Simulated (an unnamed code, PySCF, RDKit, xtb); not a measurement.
# Solving CH6AlNZn, step by step, part 3 of 3

Task: start from the formula CH6AlNZn, draw up candidate structures, narrow them down in stages, and characterise the one that lies lowest at 298.15 K.

xtb, the unnamed code and PySCF; isolated molecules. Earlier steps stand in the parts before.

## Step 16: Electronic excitations (TD-CAM-B3LYP/def2-SVPD)

An in-house driver calls PySCF's response routines at TD-CAM-B3LYP/def2-SVPD; it has no typed input.

The log of the run:

```text
coarse grid: 38928 points
cycle   1  E = -2117.8887326107  dE = -3.145e-01  |g| = 7.587e-01  |ddm| = 3.927e+00
cycle   2  E = -2117.7783628079  dE =  1.104e-01  |g| = 1.073e+00  |ddm| = 2.001e+00
cycle   3  E = -2118.0018311815  dE = -2.235e-01  |g| = 9.154e-02  |ddm| = 1.223e+00
cycle   4  E = -2118.0035758451  dE = -1.745e-03  |g| = 4.929e-02  |ddm| = 1.505e-01
cycle   5  E = -2118.0040674253  dE = -4.916e-04  |g| = 1.131e-02  |ddm| = 6.153e-02
cycle   6  E = -2118.0040897067  dE = -2.228e-05  |g| = 3.189e-03  |ddm| = 1.771e-02
cycle   7  E = -2118.0040925347  dE = -2.828e-06  |g| = 5.276e-04  |ddm| = 5.914e-03
final grid: 79360 points
cycle   8  E = -2118.0040805478  dE = -1.082e-07  |g| = 3.828e-04  |ddm| = 1.823e-03
cycle   9  E = -2118.0040805500  dE = -2.251e-09  |g| = 4.585e-04  |ddm| = 9.298e-04
cycle  10  E = -2118.0040805843  dE = -3.429e-08  |g| = 5.766e-05  |ddm| = 5.143e-04
cycle  11  E = -2118.0040805853  dE = -9.682e-10  |g| = 2.688e-05  |ddm| = 9.159e-05
converged SCF energy = -2118.0040805853

Static polarisability (au): isotropic 73.790, principal 59.283 65.578 96.510

Singlet excitations
state   eV       nm        f      main configurations
  1   5.7135    217.0   0.03104   H->L 0.93
  2   6.0183    206.0   0.04225   H->L+1 0.85, H->L+4 0.11
  3   6.2195    199.3   0.00307   H-1->L+3 0.84, H-1->L+2 0.11
  4   6.2303    199.0   0.15548   H->L+2 0.68, H->L+3 0.27
  5   6.5622    188.9   0.01504   H->L+3 0.65, H->L+2 0.22
  6   6.8045    182.2   0.18494   H-1->L 0.53, H-2->L 0.22
  7   6.9371    178.7   0.04826   H-1->L+1 0.64, H-2->L 0.12, H-2->L+1 0.11
  8   7.0899    174.9   0.03012   H-2->L+2 0.43, H-1->L+2 0.32, H-2->L+3 0.10

Triplet excitations (Tamm-Dancoff, eV): 5.3296 5.4054 5.8182
```

The roots found:

| excited state | energy (eV) | strength |
| --- | --- | --- |
| 1 | 5.713 | 0.0310 |
| 2 | 6.018 | 0.0423 |
| 3 | 6.220 | 0.0031 |
| 4 | 6.230 | 0.1555 |
| 5 | 6.562 | 0.0150 |
| 6 | 6.804 | 0.1849 |
| 7 | 6.937 | 0.0483 |
| 8 | 7.090 | 0.0301 |

## Step 17: NMR shieldings (GIAO PBE0/pcSseg-1)

An in-house driver calls PySCF's response routines at GIAO PBE0/pcSseg-1; it has no typed input.

The log of the run:

```text
coarse grid: 38928 points
cycle   1  E = -2117.4703409234  dE = -3.445e-01  |g| = 1.158e+00  |ddm| = 2.918e+00
cycle   2  E = -2117.1100233041  dE =  3.603e-01  |g| = 2.095e+00  |ddm| = 1.554e+00
cycle   3  E = -2117.6257677513  dE = -5.157e-01  |g| = 1.359e-01  |ddm| = 1.072e+00
cycle   4  E = -2117.6285747749  dE = -2.807e-03  |g| = 9.733e-02  |ddm| = 1.730e-01
cycle   5  E = -2117.6305359797  dE = -1.961e-03  |g| = 2.391e-02  |ddm| = 6.825e-02
cycle   6  E = -2117.6306339962  dE = -9.802e-05  |g| = 5.766e-03  |ddm| = 1.619e-02
cycle   7  E = -2117.6306402505  dE = -6.254e-06  |g| = 7.454e-04  |ddm| = 5.200e-03
final grid: 79360 points
cycle   8  E = -2117.6306529237  dE =  9.158e-09  |g| = 9.068e-04  |ddm| = 1.261e-03
cycle   9  E = -2117.6306527430  dE =  1.808e-07  |g| = 1.521e-03  |ddm| = 1.386e-03
cycle  10  E = -2117.6306530602  dE = -3.173e-07  |g| = 1.735e-04  |ddm| = 7.700e-04
cycle  11  E = -2117.6306530651  dE = -4.877e-09  |g| = 3.465e-05  |ddm| = 1.263e-04
cycle  12  E = -2117.6306530653  dE = -2.146e-10  |g| = 5.995e-06  |ddm| = 2.208e-05
converged SCF energy = -2117.6306530653

GIAO shielding tensors (ppm)
atom      isotropic    diamagn.    paramagn.     s11        s22        s33       span
  0 C      194.701     251.620     -56.920    187.996    195.230    200.875     12.879
  1 Al     342.760     797.250    -454.490    292.150    357.209    378.919     86.769
  2 N      194.885     317.738    -122.853    127.894    228.036    228.726    100.832
  3 Zn    1617.072    2520.708    -903.636   1187.522   1191.809   2471.883   1284.362
  4 H       31.771      28.327       3.444     27.659     28.551     39.102     11.443
  5 H       31.771      30.001       1.770     27.660     28.550     39.102     11.442
  6 H       31.851      30.316       1.535     27.252     29.740     38.560     11.308
  7 H       26.754      29.547      -2.793     22.923     25.602     31.736      8.813
  8 H       29.522      31.484      -1.963     23.040     27.457     38.067     15.027
  9 H       27.462      27.775      -0.312     20.281     20.540     41.566     21.285
```

Isotropic shieldings, averaged over atoms that the bond graph makes equivalent (absolute, not shifts):

| atoms | shielding (ppm) |
| --- | --- |
| C1 | 194.7 |
| Al2 | 342.8 |
| N3 | 194.9 |
| Zn4 | 1617.1 |
| H5, H6, H7 | 31.80 |
| H8 | 26.75 |
| H9 | 29.52 |
| H10 | 27.46 |

## Step 18: The cation at the same geometry (PBE0/def2-TZVPD)

input.yaml

```yaml
basis:
  gaussian:
    orbitals: def2-TZVPD
crystal:
  periodic: [false, false, false]
  atoms:
    - {symbol: C, position_ang: [0.680562, 0.889040, -2.492079]}
    - {symbol: Al, position_ang: [1.050091, 0.392027, -0.624231]}
    - {symbol: N, position_ang: [0.574136, -1.176540, 0.093035]}
    - {symbol: Zn, position_ang: [0.876537, -1.700653, 1.795088]}
    - {symbol: H, position_ang: [1.611981, 1.108451, -3.031344]}
    - {symbol: H, position_ang: [0.071723, 1.801902, -2.541955]}
    - {symbol: H, position_ang: [0.151510, 0.108828, -3.051774]}
    - {symbol: H, position_ang: [1.808032, 1.373827, 0.380819]}
    - {symbol: H, position_ang: [0.087343, -1.843829, -0.502225]}
    - {symbol: H, position_ang: [1.156730, -2.091479, 3.241519]}
total_charge: 1
magnetization:
  spin_polarized: true
  initial_magnetization: 1
hamiltonian:
  xc: pbe0
```

The run is started by

```sh
$ dft run input.yaml --threads 2 --pin off --max-ram 4350MiB --events-out events.jsonl --progress --plain --runs-dir runs
```

The log of the run, shortened:

```text
Warning: RAYON_NUM_THREADS=2 ignored (pool sized by the plan → 2); use --threads N
[... 2 set-up lines as earlier in the session ...]
[...]
1490 factors; their error is unknown
[...]
mean field -57621.59297280 eV, -2117.5544844320 hartree, gradient 6.8e-6 eV, S^2 0.754029; 5 other end points of the search recorded, 0 dependent functions left out
reference -57621.59301446 eV, -2117.5544859630 hartree; 31, 30 occupied and 191, 192 virtual orbitals, 1490 factors
Total energy: -57621.59301446 eV, -2117.5544859630 hartree
```

Wall time 57 s (2 threads of Arm Neoverse V1, shared host); peak memory 1.2 GiB.

Difference from the parent: 9.20 eV.

## Step 19: The anion at the same geometry (PBE0/def2-TZVPD)

input.yaml: that of step 18 with these lines changed.

```diff
@@ -1,4 +1 @@
-basis:
-  gaussian:
-    orbitals: def2-TZVPD
 crystal:
@@ -8,3 +5,3 @@
     - {symbol: Al, position_ang: [1.050091, 0.392027, -0.624231]}
-    - {symbol: N, position_ang: [0.574136, -1.176540, 0.093035]}
+    - {symbol: "N", position_ang: [0.574136, -1.176540, 0.093035]}
     - {symbol: Zn, position_ang: [0.876537, -1.700653, 1.795088]}
@@ -16,3 +13,10 @@
     - {symbol: H, position_ang: [1.156730, -2.091479, 3.241519]}
-total_charge: 1
+basis:
+  gaussian:
+    orbitals: def2-TZVPD
+scf:
+  lower_state_search: off
+hamiltonian:
+  xc: {name: PBE0}
+total_charge: -1
 magnetization:
@@ -20,3 +24 @@
   initial_magnetization: 1
-hamiltonian:
-  xc: pbe0
```

The run is started by

```sh
$ dft run input.yaml --threads 2 --pin off --max-ram 4350MiB --events-out events.jsonl --progress --plain --runs-dir runs
```

The log of the run, shortened:

```text
Warning: RAYON_NUM_THREADS=2 ignored (pool sized by the plan → 2); use --threads N
[... 2 set-up lines as earlier in the session ...]
[...]
1490 factors; their error is unknown
[...]
a density is far from that of the atoms, so the factors are made again for it
1632 factors; integrals over basis functions are off by at most 1.2e-3 eV
mean field -57630.39366708 eV, -2117.8779039813 hartree, gradient 7.9e-6 eV, S^2 0.750531; 0 other end points of the search recorded, 0 dependent functions left out
reference -57630.39371452 eV, -2117.8779057246 hartree; 32, 31 occupied and 190, 191 virtual orbitals, 1632 factors
Total energy: -57630.39371452 eV, -2117.8779057246 hartree
Checks for a lower state left out: stability, starts, cluster_reference, orbital_swaps, neighbouring_geometries, increment
```

It took 27 s on 2 threads of Arm Neoverse V1, shared host; peak memory 0.75 GiB.

Parent less the species with the added electron: -0.40 eV. The extra electron isn't bound at this geometry, so the number measures the basis, not the molecule.

## Step 20: The triplet at the same geometry (PBE0/def2-TZVPD)

input.yaml: that of step 19 with these lines changed.

```diff
@@ -5,3 +5,3 @@
     - {symbol: Al, position_ang: [1.050091, 0.392027, -0.624231]}
-    - {symbol: "N", position_ang: [0.574136, -1.176540, 0.093035]}
+    - {symbol: N, position_ang: [0.574136, -1.176540, 0.093035]}
     - {symbol: Zn, position_ang: [0.876537, -1.700653, 1.795088]}
@@ -16,9 +16,6 @@
     orbitals: def2-TZVPD
-scf:
-  lower_state_search: off
+magnetization:
+  spin_polarized: true
+  initial_magnetization: 2
 hamiltonian:
   xc: {name: PBE0}
-total_charge: -1
-magnetization:
-  spin_polarized: true
-  initial_magnetization: 1
```

The run is started by

```sh
$ dft run input.yaml --threads 2 --pin off --max-ram 4350MiB --events-out events.jsonl --progress --plain --runs-dir runs
```

The log of the run, shortened:

```text
Warning: RAYON_NUM_THREADS=2 ignored (pool sized by the plan → 2); use --threads N
[... 2 set-up lines as earlier in the session ...]
[...]
1490 factors; their error is unknown
[...]
mean field -57625.73126457 eV, -2117.7065638495 hartree, gradient 4.7e-6 eV, S^2 2.004481; 9 other end points of the search recorded, 0 dependent functions left out
reference -57625.73133605 eV, -2117.7065664764 hartree; 32, 30 occupied and 190, 192 virtual orbitals, 1490 factors
Total energy: -57625.73133605 eV, -2117.7065664764 hartree
```

It took 64 s on 2 threads of Arm Neoverse V1, shared host; peak memory 1 GiB.

It lies 5.06 eV above the singlet.

## Step 21: Outcome

This closing draws on all 3 parts.

```
                                               quantity                                                                                 value
                                 lowest structure found                                                      [CH3][AlH][NH][ZnH], singlet, Cs
                                          next finalist                            [CH3][AlH]([NH2])[Zn] ‡, singlet, 0.4 kcal/mol higher in G
              share at equilibrium, among the finalists                                                                                65.9 %
                                                 funnel  114 starts, 66 minima at GFN2-xTB, 13 screening runs, 2 rescued, 4 relaxed, 3 ranked
harmonic wavenumbers, lowest and highest (B3LYP/6-31G*)                                                                      58 and 3537 cm⁻¹
                    rotational constants, same geometry                                                          0.7877, 0.03931, 0.0377 cm⁻¹
                        dipole moment (PBE0/def2-TZVPD)                                                                                1.32 D
                          HOMO energy (PBE0/def2-TZVPD)                                                                              -7.28 eV
                          LUMO energy (PBE0/def2-TZVPD)                                                                              -0.51 eV
                        HOMO–LUMO gap (PBE0/def2-TZVPD)                                                                               6.77 eV
             lowest excitation (TD-CAM-B3LYP/def2-SVPD)                                                                   5.71 eV (f = 0.031)
           strongest of the states computed, same level                                                                   6.80 eV (f = 0.185)
    lowest triplet excitation, same level, Tamm-Dancoff                                                                               5.33 eV
                             vertical ionisation energy                                                                               9.20 eV
                             vertical electron affinity                                    -0.40 eV (unbound: the value depends on the basis)
                          vertical triplet less singlet                                                                              +5.06 eV
```

In words: `[CH3][AlH][NH][ZnH]` comes out lowest. Its margin of 0.4 kcal/mol is inside the likely error of CCSD(T)/def2-SVP + MP2/def2-TZVPP - MP2/def2-SVP with harmonic terms (about 1.5 kcal/mol), so the order of the first two is not settled. The thermal terms turn the order: in electronic energy alone `[CH3][AlH]([NH2])[Zn]` ‡ is lowest. r2SCAN-D4/def2-SVP, B3LYP/6-31G*, HF/def2-SVP and MP2/def2-SVP already put its bonding pattern lowest among the structures in one piece. One minimum inside the window was never screened. Lowest found is not proven lowest: the search is finite, and each finalist counts with one conformer. Patterns outside the rules of the enumeration were met only by chance.

‡ marks the bonded skeleton alone, with all bonds drawn single: no Lewis structure was assigned that passes a check against the bond lengths.
